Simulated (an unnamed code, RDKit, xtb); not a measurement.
# C4H11PSi2: ranking a sample of isomers

Which of a sample of isomers of C4H11PSi2 is the most stable in the gas at 298.15 K, and what are its properties? The sample is small against all isomers, and the most stable one of this formula need not be in it.

Plan: many cheap relaxations first (GFN2-xTB), then density-functional screening, relaxation at r2SCAN-D4/def2-SVP, vibrations (at GFN2-xTB) and a final energy. The numbers are computed, not measured.

## 1. Candidates

Isomers were taken from a list of plausible structures; this is a sample, not all of them. That gives 13 candidates.

```csv
label,SMILES,spin
c079,CC#C[SiH2][Si@H](C)P,singlet
c217,CC#C[C@@H]([SiH3])[SiH2]P,singlet
c232,C#C[C@@H](C)[SiH2][SiH2]P,singlet
c367,CC#C[SiH2][P@H][SiH2]C,singlet
c426,C#CC[Si@](C)([SiH3])P,singlet
c518,[SiH3][P@H][SiH2]C1=CCC1,singlet
c599,CC[Si@H](P)C#C[SiH3],singlet
c642,C[SiH2][P@]1C(C)=C1[SiH3],singlet
c679,C[Si@@H]1C=CC[Si@@H]1P,singlet
c789,C=C[SiH2][Si@H](P)C=C,singlet
c830,CC[SiH2]C#C[SiH2]P,singlet
c844,C=C[C@@H]1C[SiH2][P@@H][SiH2]1,singlet
c883,[SiH3][P@@H][SiH2][C@@H]1C=CC1,singlet
```

Candidates are built by distance geometry, with a force field where one applies, in up to four conformers (letters a to d).

## 2. First filter: tight binding

All 47 starts are relaxed the same way. One of them, c426a (taken from a list of plausible isomers, embedded by distance geometry and MMFF94), in full:

Input file start.xyz:

```xyz
18
c426a
C     -2.982273     0.773264    -1.840751
C     -2.401876    -0.048440    -1.274323
C     -1.748242    -1.174674    -0.579108
C     -2.130866     0.083804     2.279658
P     -0.093217    -2.453235     2.012156
Si    -0.915899    -0.639598     1.071859
Si     0.766988     0.882394     0.589439
H     -3.472260     1.573978    -2.366218
H     -2.437669    -2.014124    -0.337330
H     -0.973100    -1.570564    -1.242580
H     -1.673635     0.336637     3.177628
H     -2.618779     0.989279     1.872370
H     -2.956028    -0.637396     2.466556
H      1.728375     0.302163    -0.347091
H      1.458078     1.225572     1.855761
H      0.153153     2.127310     0.011525
H      0.711945    -1.818535     3.015843
H      1.048791    -2.669149     1.110122
```

Run with:

```bash
$ xtb start.xyz --gfn 2 --opt
```

What it wrote (excerpt; [...] marks lines left out):

```text
* xtb version 6.7.1
[...]
          :  # basis functions                  57          :
[...]
          :  # electrons                        40          :
[...]
          :  Hamiltonian                  GFN2-xTB          :
[...]
          :  net charge                          0          :
          :  unpaired electrons                  0          :
[...]
   *** convergence criteria satisfied after 15 iterations ***
[...]
   *** GEOMETRY OPTIMIZATION CONVERGED AFTER 15 ITERATIONS ***
[...]
   *** convergence criteria satisfied after 3 iterations ***
[...]
         ::                     SUMMARY                     ::
         :::::::::::::::::::::::::::::::::::::::::::::::::::::
         :: total energy             -20.049799551992 Eh    ::
         :: gradient norm              0.000596761864 Eh/a0 ::
         :: HOMO-LUMO gap              3.984389786838 eV    ::
         ::.................................................::
         :: SCC energy               -20.374385309967 Eh    ::
         :: -> isotropic ES            0.028586289391 Eh    ::
         :: -> anisotropic ES          0.000499956690 Eh    ::
         :: -> anisotropic XC          0.014878368388 Eh    ::
         :: -> dispersion             -0.015228636633 Eh    ::
         :: repulsion energy           0.324585757975 Eh    ::
         :: add. restraining           0.000000000000 Eh    ::
         :: total charge              -0.000000000000 e     ::
         :::::::::::::::::::::::::::::::::::::::::::::::::::::
[...]
        20        2.0000           -0.3664053              -9.9704 (HOMO)
        21                         -0.2199816              -5.9860 (LUMO)
[...]
     #   Z          covCN         q      C6AA      α(0)
     1   6          1.909    -0.129    34.739     9.519
     2   6          1.991    -0.041    32.132     9.154
     3   6          3.697    -0.138    23.349     6.912
     4   6          3.647    -0.202    24.871     7.166
     5  15          2.880    -0.279   173.379    23.661
     6  14          3.628     0.420    99.740    19.161
     7  14          3.684     0.377   100.334    19.189
     8   1          0.928     0.065     2.139     2.287
     9   1          0.924     0.054     2.275     2.359
    10   1          0.924     0.037     2.493     2.469
    11   1          0.925     0.028     2.622     2.532
    12   1          0.925     0.031     2.577     2.510
    13   1          0.925     0.046     2.366     2.405
    14   1          0.917    -0.099     5.529     3.678
[...]
     #   Z sym  total        # sym  WBO       # sym  WBO       # sym  WBO
 ---------------------------------------------------------------------------
     1   6      3.967 --     2      2.867     8      0.973
     2   6      3.977 --     1      2.867     3      1.092
     3   6      3.982 --     2      1.092    10      0.958     9      0.950
                             6      0.824
     4   6      3.981 --    12      0.991    11      0.988    13      0.978
                             6      0.900
     5  15      3.064 --    17      0.986    18      0.982     6      0.915
     6  14      3.620 --     5      0.915     4      0.900     3      0.824
                             7      0.793
     7  14      3.638 --    16      0.898    15      0.898    14      0.898
                             6      0.793
     8   1      0.995 --     1      0.973
     9   1      0.997 --     3      0.950
[...]
molecular dipole:
                 x           y           z       tot (Debye)
 q only:        0.284       0.681      -0.068
   full:        0.149       0.540      -0.018       1.426
molecular quadrupole (traceless):
[...]
          | TOTAL ENERGY              -20.049799551992 Eh   |
          | GRADIENT NORM               0.000596761864 Eh/α |
          | HOMO-LUMO GAP               3.984389786838 eV   |
           -------------------------------------------------
[...]
```

## 3. The minima found

47 of the 47 relaxations converged. 47 distinct structures remain, the lowest 22 here:

| label | start | SMILES after | spin | energy (kcal/mol) |
| --- | --- | --- | --- | --- |
| c844c | drawn | C=C[C@@H]1C[SiH2][P@@H][SiH2]1 | singlet | 0.0 |
| c844a | drawn | C=C[C@@H]1C[SiH2][P@@H][SiH2]1 | singlet | 0.0 |
| c844b | drawn | C=C[C@@H]1C[SiH2][P@@H][SiH2]1 | singlet | 0.8 |
| c844d | drawn | C=C[C@@H]1C[SiH2][P@@H][SiH2]1 | singlet | 2.0 |
| c518b | drawn | [SiH3][P@H][SiH2]C1=CCC1 | singlet | 10.5 |
| c518a | drawn | [SiH3][P@H][SiH2]C1=CCC1 | singlet | 10.7 |
| c518c | drawn | [SiH3][P@H][SiH2]C1=CCC1 | singlet | 10.8 |
| c518d | drawn | [SiH3][P@H][SiH2]C1=CCC1 | singlet | 10.9 |
| c883b | drawn | [SiH3][P@@H][SiH2][C@@H]1C=CC1 | singlet | 12.8 |
| c883a | drawn | [SiH3][P@@H][SiH2][C@@H]1C=CC1 | singlet | 13.1 |
| c883d | drawn | [SiH3][P@@H][SiH2][C@@H]1C=CC1 | singlet | 13.7 |
| c883c | drawn | [SiH3][P@@H][SiH2][C@@H]1C=CC1 | singlet | 13.9 |
| c679a | drawn | C[Si@@H]1C=CC[Si@@H]1P | singlet | 16.7 |
| c679b | drawn | C[Si@@H]1C=CC[Si@@H]1P | singlet | 17.2 |
| c367a | drawn | CC#C[SiH2][P@H][SiH2]C | singlet | 18.2 |
| c367c | drawn | CC#C[SiH2][P@H][SiH2]C | singlet | 18.4 |
| c367d | drawn | CC#C[SiH2][P@H][SiH2]C | singlet | 18.5 |
| c367b | drawn | CC#C[SiH2][P@H][SiH2]C | singlet | 19.1 |
| c217b | drawn | CC#C[C@@H]([SiH3])[SiH2]P | singlet | 22.6 |
| c217c | drawn | CC#C[C@@H]([SiH3])[SiH2]P | singlet | 23.1 |
| c217d | drawn | CC#C[C@@H]([SiH3])[SiH2]P | singlet | 23.6 |
| c217a | drawn | CC#C[C@@H]([SiH3])[SiH2]P | singlet | 23.7 |

## 4. Screening with a density functional

A choice of the minima (the low ones first, few conformers of a pattern, up to a cap) and the lowest that fell apart get a single point at r2SCAN-D4/def2-SVP on the tight-binding geometry, and one at HF/STO-3G for comparison. The lowest singlets are also tried as triplets at the same geometry (label ending in t). Within 30 kcal/mol but not screened, among others: c844b, c844d, c518c, c518d, c883d, c883c, c367d, c367b, c217d, c217a and 5 more. The first, c844c:

Input file input.yaml:

```yaml
crystal:
  periodic: [false, false, false]
  atoms:
    - {symbol: C, position_ang: [-1.352507, -1.123948, 2.337044]}
    - {symbol: C, position_ang: [-0.933449, -0.921683, 1.100177]}
    - {symbol: C, position_ang: [0.351865, -0.266533, 0.731340]}
    - {symbol: C, position_ang: [0.152102, 0.743968, -0.401638]}
    - {symbol: P, position_ang: [1.144517, -1.946688, -2.004052]}
    - {symbol: Si, position_ang: [-0.137645, -0.102866, -2.096936]}
    - {symbol: Si, position_ang: [1.607853, -1.621311, 0.162776]}
    - {symbol: H, position_ang: [-2.284018, -1.618160, 2.554579]}
    - {symbol: H, position_ang: [-0.773869, -0.802044, 3.189092]}
    - {symbol: H, position_ang: [-1.535760, -1.253152, 0.261613]}
    - {symbol: H, position_ang: [0.750589, 0.243082, 1.613669]}
    - {symbol: H, position_ang: [-0.668873, 1.420144, -0.154616]}
    - {symbol: H, position_ang: [1.050044, 1.361667, -0.482694]}
    - {symbol: H, position_ang: [0.338729, 0.753758, -3.185370]}
    - {symbol: H, position_ang: [-1.550659, -0.428631, -2.320891]}
    - {symbol: H, position_ang: [0.103291, -2.824384, -1.777355]}
    - {symbol: H, position_ang: [1.458317, -2.831868, 0.969543]}
    - {symbol: H, position_ang: [2.973951, -1.097307, 0.258778]}
basis:
  gaussian: {orbitals: def2-SVP}
hamiltonian: {xc: {name: r2SCAN}, dispersion: d4}
scf: {lower_state_search: off}
```

Run with:

```bash
$ dft run input.yaml --threads 4 --pin off --max-ram 7830MiB --events-out events.jsonl --progress --plain --runs-dir runs
```

What it wrote (excerpt; [...] marks lines left out):

```text
Warning: RAYON_NUM_THREADS=4 ignored (pool sized by the plan → 4); use --threads N
Functional definition: r2SCAN
  name "r2SCAN"
[...]
1869 factors; their error is unknown
[...]
mean field -29355.49744112 eV, -1078.7946330903 hartree, gradient 3.0e-6 eV, S^2 0.000000; 0 other end points of the search recorded, 0 dependent functions left out
reference -29355.49745403 eV, -1078.7946335647 hartree; 39, 39 occupied and 126, 126 virtual orbitals, 1869 factors
Total energy: -29355.65490231 eV, -1078.8004196823 hartree
Checks for a lower state left out: stability, starts, cluster_reference, orbital_swaps, neighbouring_geometries, increment
```

Run time: 2.5 s. Hardware: 4 threads of Arm Neoverse V2, shared host; peak memory 0.25 GiB.

Relative energies in kcal/mol, each column from its lowest structure that stays in one piece:

```csv
label,SMILES,spin,GFN2-xTB,HF/STO-3G,r2SCAN-D4/def2-SVP
c679a,C[Si@@H]1C=CC[Si@@H]1P,singlet,16.7,0.4,0.0
c679b,C[Si@@H]1C=CC[Si@@H]1P,singlet,17.2,0.0,0.3
c844a,C=C[C@@H]1C[SiH2][P@@H][SiH2]1,singlet,0.0,8.7,4.0
c844c,C=C[C@@H]1C[SiH2][P@@H][SiH2]1,singlet,0.0,9.7,4.4
c367a,CC#C[SiH2][P@H][SiH2]C,singlet,18.2,30.6,21.4
c367c,CC#C[SiH2][P@H][SiH2]C,singlet,18.4,30.4,21.8
c599a,CC[Si@H](P)C#C[SiH3],singlet,27.9,31.2,30.5
c830a,CC[SiH2]C#C[SiH2]P,singlet,27.9,30.5,30.6
c518a,[SiH3][P@H][SiH2]C1=CCC1,singlet,10.7,40.0,32.7
c518b,[SiH3][P@H][SiH2]C1=CCC1,singlet,10.5,40.1,33.2
c642c,C[SiH2][P@]1C(C)=C1[SiH3],singlet,28.0,54.7,35.8
c883b,[SiH3][P@@H][SiH2][C@@H]1C=CC1,singlet,12.8,45.8,36.1
c642a,C[SiH2][P@]1C(C)=C1[SiH3],singlet,27.4,54.6,36.2
c883a,[SiH3][P@@H][SiH2][C@@H]1C=CC1,singlet,13.1,45.7,36.4
c217c,CC#C[C@@H]([SiH3])[SiH2]P,singlet,23.1,51.5,41.8
c217b,CC#C[C@@H]([SiH3])[SiH2]P,singlet,22.6,51.5,42.0
c679at,C[Si@@H]1C=CC[Si@@H]1P,triplet,–,–,95.0
c844at,C=C[C@@H]1C[SiH2][P@@H][SiH2]1,triplet,–,–,97.9
```

Measured from c679a, GFN2-xTB misplaces c883a by 40 kcal/mol against r2SCAN-D4/def2-SVP, so minima dropped on its energies alone could hide the lowest isomer.

## 5. Third filter: density-functional geometries

3 candidates are relaxed at r2SCAN-D4/def2-SVP (chosen among the lowest in one piece, one conformer a pattern). The first, c679a:

Input file input.yaml:

```yaml
crystal:
  periodic: [false, false, false]
  atoms:
    - {symbol: C, position_ang: [-0.928239, 0.628637, -2.522959]}
    - {symbol: C, position_ang: [0.653248, 0.520137, 0.187120]}
    - {symbol: C, position_ang: [1.719555, 1.194560, 0.606086]}
    - {symbol: C, position_ang: [2.902993, 1.520712, -0.247256]}
    - {symbol: P, position_ang: [2.883020, 2.715254, -3.385925]}
    - {symbol: Si, position_ang: [0.587571, -0.071763, -1.603487]}
    - {symbol: Si, position_ang: [2.649904, 0.913980, -2.056477]}
    - {symbol: H, position_ang: [-1.855549, 0.263524, -2.091678]}
    - {symbol: H, position_ang: [-0.918694, 0.339195, -3.569886]}
    - {symbol: H, position_ang: [-0.952232, 1.714342, -2.480879]}
    - {symbol: H, position_ang: [0.516978, -1.542743, -1.659786]}
    - {symbol: H, position_ang: [-0.152494, 0.330214, 0.882761]}
    - {symbol: H, position_ang: [1.779586, 1.552298, 1.630061]}
    - {symbol: H, position_ang: [3.785416, 1.058035, 0.200189]}
    - {symbol: H, position_ang: [3.082464, 2.598765, -0.203021]}
    - {symbol: H, position_ang: [3.790473, 0.053916, -2.424868]}
    - {symbol: H, position_ang: [1.654018, 3.268140, -3.072426]}
    - {symbol: H, position_ang: [2.378740, 2.091325, -4.511525]}
basis:
  gaussian:
    orbitals: def2-SVP
hamiltonian:
  xc: r2scan
  dispersion: d4
scf:
  lower_state_search: "off"
relax:
  f_tol: 0.006
```

Run with:

```bash
$ dft run input.yaml --threads 4 --pin off --max-ram 7830MiB --events-out events.jsonl --progress --plain --runs-dir runs
```

What it wrote (excerpt; [...] marks lines left out):

```text
Warning: RAYON_NUM_THREADS=4 ignored (pool sized by the plan → 4); use --threads N
[...]
[... 2 set-up lines as earlier in the session ...]
[...]
1869 factors; their error is unknown
[...]
mean field -29355.69533310 eV, -1078.8019054864 hartree, gradient 3.2e-6 eV, S^2 0.000000; 0 other end points of the search recorded, 0 dependent functions left out
[...]
reference -29355.69534620 eV, -1078.8019059678 hartree; 39, 39 occupied and 126, 126 virtual orbitals, 1869 factors
relax step   1: F+E_penalty+E_count = -29355.84442018 eV  Δ(F+E_penalty+E_count) = +0.000e0 eV  max|allowed force component| = 1.151e0 eV/Å  Δτ_max = 0.0000 Å  (20 SCF iters, accepted)
[...]
relax step   6: F+E_penalty+E_count = -29355.99322544 eV  Δ(F+E_penalty+E_count) = -1.260e-3 eV  max|allowed force component| = 5.448e-2 eV/Å  Δτ_max = 0.0287 Å  (21 SCF iters, accepted)
[...]
Atom 9 at    -0.815758     1.600249    -2.807837 Å, force     0.000291     0.001509    -0.000004 eV/Å
Atom 10 at     0.585137    -1.549165    -1.487478 Å, force     0.000541    -0.000054     0.000199 eV/Å
Atom 11 at    -0.274342     0.766162     0.776374 Å, force    -0.000148    -0.000223     0.000277 eV/Å
Atom 12 at     1.753888     1.817825     1.548303 Å, force    -0.000395    -0.000051     0.000314 eV/Å
Atom 13 at     3.753043     0.655211     0.232440 Å, force     0.001825    -0.002144    -0.000231 eV/Å
Atom 14 at     3.523740     2.357833    -0.125403 Å, force     0.001325     0.001485     0.000300 eV/Å
Atom 15 at     3.800273     0.043599    -2.611286 Å, force    -0.000255    -0.000330     0.000248 eV/Å
Atom 16 at     1.452378     3.276127    -2.536920 Å, force    -0.002327     0.001338     0.000497 eV/Å
Atom 17 at     1.864601     2.286081    -4.317766 Å, force    -0.000536    -0.000558    -0.000940 eV/Å
Dipole moment:    -0.182891    -0.036736     0.128418 e Å
Checks for a lower state left out: stability, starts, cluster_reference, orbital_swaps, neighbouring_geometries, increment
```

It took 56 s on 4 threads of Arm Neoverse V2, shared host; peak memory 0.26 GiB.

Energy change by step (eV): 0.0000, -0.1251, -0.1436, -0.1084, -0.1475, -0.1488, -0.1509, -0.1516, -0.1533, -0.1535, -0.1546, -0.1570, -0.1568, -0.1580, -0.1589, -0.1594, -0.1599, -0.1593, -0.1603, -0.1603, -0.1604, -0.1604, -0.1604.

After the run. Some bond lengths: C2–C3 1.352 Å, C3–C4 1.510 Å, C1–Si6 1.884 Å, C2–Si6 1.884 Å, C4–Si7 1.918 Å, P5–Si7 2.280 Å, Si6–Si7 2.342 Å, C1–H8 1.102 Å, C1–H9 1.102 Å, C1–H10 1.101 Å, Si6–H11 1.501 Å, C2–H12 1.099 Å, C3–H13 1.101 Å, C4–H14 1.107 Å, C4–H15 1.105 Å, Si7–H16 1.495 Å. Some angles: C2–C3–C4 124.3°, C3–C2–Si6 118.6°, C3–C4–Si7 109.5°, C1–Si6–C2 113.4°, C1–Si6–Si7 116.7°, C2–Si6–Si7 90.3°, C4–Si7–P5 106.7°, C4–Si7–Si6 94.1°, P5–Si7–Si6 114.2°, C2–C3–H13 119.6°.

## 6. After refinement

| label | spin | r2SCAN-D4/def2-SVP (kcal/mol) | r2SCAN-D4/def2-SVP, relaxed (kcal/mol) | time |
| --- | --- | --- | --- | --- |
| c679a | singlet | 0.0 | 0.0 | 56 s |
| c844a | singlet | 4.0 | 3.8 | 41 s |
| c367a | singlet | 21.4 | 22.1 | 80 s |

c679a: Some bond lengths: C2–C3 1.352 Å, C3–C4 1.510 Å, C1–Si6 1.884 Å, C2–Si6 1.884 Å, C4–Si7 1.918 Å, P5–Si7 2.280 Å, Si6–Si7 2.342 Å, C1–H8 1.102 Å, C1–H9 1.102 Å, C1–H10 1.101 Å, Si6–H11 1.501 Å, C2–H12 1.099 Å, C3–H13 1.101 Å, C4–H14 1.107 Å, C4–H15 1.105 Å, Si7–H16 1.495 Å. Some angles: C2–C3–C4 124.3°, C3–C2–Si6 118.6°, C3–C4–Si7 109.5°, C1–Si6–C2 113.4°, C1–Si6–Si7 116.7°, C2–Si6–Si7 90.3°, C4–Si7–P5 106.7°, C4–Si7–Si6 94.1°, P5–Si7–Si6 114.2°, C2–C3–H13 119.6°.

c844a: Some bond lengths: C1–C2 1.340 Å, C2–C3 1.497 Å, C3–C4 1.544 Å, C4–Si6 1.897 Å, P5–Si6 2.280 Å, C3–Si7 1.924 Å, P5–Si7 2.288 Å, C1–H8 1.094 Å, C1–H9 1.096 Å, C2–H10 1.100 Å, C3–H11 1.108 Å, C4–H12 1.106 Å, C4–H13 1.107 Å, Si6–H14 1.494 Å, Si6–H15 1.495 Å, P5–H16 1.432 Å. Some angles: C1–C2–C3 125.8°, C2–C3–C4 114.2°, C2–C3–Si7 110.0°, C4–C3–Si7 109.4°, C3–C4–Si6 109.2°, C4–Si6–P5 105.4°, Si6–P5–Si7 88.6°, C3–Si7–P5 106.4°, C1–C2–H10 119.0°, C3–C2–H10 115.2°.

c367a: Some bond lengths: C1–C2 1.450 Å, C2–C3 1.225 Å, C3–Si6 1.825 Å, P5–Si6 2.267 Å, C4–Si7 1.878 Å, P5–Si7 2.276 Å, C1–H8 1.102 Å, C1–H9 1.102 Å, C1–H10 1.103 Å, Si6–H11 1.495 Å, Si6–H12 1.494 Å, P5–H13 1.432 Å, Si7–H14 1.496 Å, Si7–H15 1.498 Å, C4–H16 1.101 Å, C4–H17 1.102 Å. Some angles: C1–C2–C3 179.9°, C2–C3–Si6 178.2°, C3–Si6–P5 107.6°, Si6–P5–Si7 96.1°, C4–Si7–P5 108.7°, C2–C1–H8 111.1°, C2–C1–H9 111.1°, C2–C1–H10 111.1°, C3–Si6–H11 109.4°, C3–Si6–H12 109.8°.

## 7. Harmonic analysis of the finalists

The lowest few in one piece go on as finalists. In this search the thermal terms come from GFN2-xTB at its own nearest minimum. The first, c679a:

Input file start.xyz:

```xyz
18
c679a
C     -0.823527     0.506608    -2.679416
C      0.603884     0.751294     0.116372
C      1.738904     1.338983     0.556732
C      3.035961     1.370239    -0.215852
P      2.621841     2.829107    -3.231761
Si     0.607009    -0.051926    -1.587571
Si     2.704010     0.886117    -2.041520
H     -1.790699     0.221111    -2.234241
H     -0.763585     0.043073    -3.677125
H     -0.815758     1.600249    -2.807837
H      0.585137    -1.549165    -1.487478
H     -0.274342     0.766162     0.776374
H      1.753888     1.817825     1.548303
H      3.753043     0.655211     0.232440
H      3.523740     2.357833    -0.125403
H      3.800273     0.043599    -2.611286
H      1.452378     3.276127    -2.536920
H      1.864601     2.286081    -4.317766
```

Run with:

```bash
$ xtb start.xyz --gfn 2 --ohess tight
```

What it wrote (excerpt; [...] marks lines left out):

```text
* xtb version 6.7.1
[...]
          :  # basis functions                  57          :
[...]
          :  # electrons                        40          :
[...]
          :  Hamiltonian                  GFN2-xTB          :
[...]
          :  net charge                          0          :
          :  unpaired electrons                  0          :
[...]
   *** convergence criteria satisfied after 15 iterations ***
[...]
   *** GEOMETRY OPTIMIZATION CONVERGED AFTER 24 ITERATIONS ***
[...]
   *** convergence criteria satisfied after 3 iterations ***
[...]
         ::                     SUMMARY                     ::
         :::::::::::::::::::::::::::::::::::::::::::::::::::::
         :: total energy             -20.087418611148 Eh    ::
         :: gradient norm              0.000502928113 Eh/a0 ::
         :: HOMO-LUMO gap              3.502895175729 eV    ::
         ::.................................................::
         :: SCC energy               -20.358633877853 Eh    ::
         :: -> isotropic ES            0.028387473929 Eh    ::
         :: -> anisotropic ES          0.000317581639 Eh    ::
         :: -> anisotropic XC          0.009457083397 Eh    ::
         :: -> dispersion             -0.015350062658 Eh    ::
         :: repulsion energy           0.271215266705 Eh    ::
         :: add. restraining           0.000000000000 Eh    ::
         :: total charge               0.000000000000 e     ::
         :::::::::::::::::::::::::::::::::::::::::::::::::::::
[...]
        20        2.0000           -0.3558865              -9.6842 (HOMO)
        21                         -0.2271573              -6.1813 (LUMO)
[...]
molecular dipole:
                 x           y           z       tot (Debye)
 q only:       -0.353      -0.909       0.170
   full:       -0.594      -0.484       0.286       2.079
molecular quadrupole (traceless):
[...]
          | TOTAL ENERGY              -20.087418611163 Eh   |
          | TOTAL ENTHALPY            -19.945000839887 Eh   |
          | TOTAL FREE ENERGY         -19.994176787930 Eh   |
          | GRADIENT NORM               0.000502956593 Eh/α |
[...]
```

## 8. Zero-point energy and free-energy terms

As xtb prints them, at 298.15 K, with its own treatment of low modes:

```csv
label,SMILES,spin,lowest mode (cm⁻¹),zero-point (kcal/mol),G − E (kcal/mol)
c679a,C[Si@@H]1C=CC[Si@@H]1P,singlet,38,81.7,58.5
c844a,C=C[C@@H]1C[SiH2][P@@H][SiH2]1,singlet,42,81.1,59.0
c367a,CC#C[SiH2][P@H][SiH2]C,singlet,16,78.6,53.8
```

(Continued in part 2 of 2.)
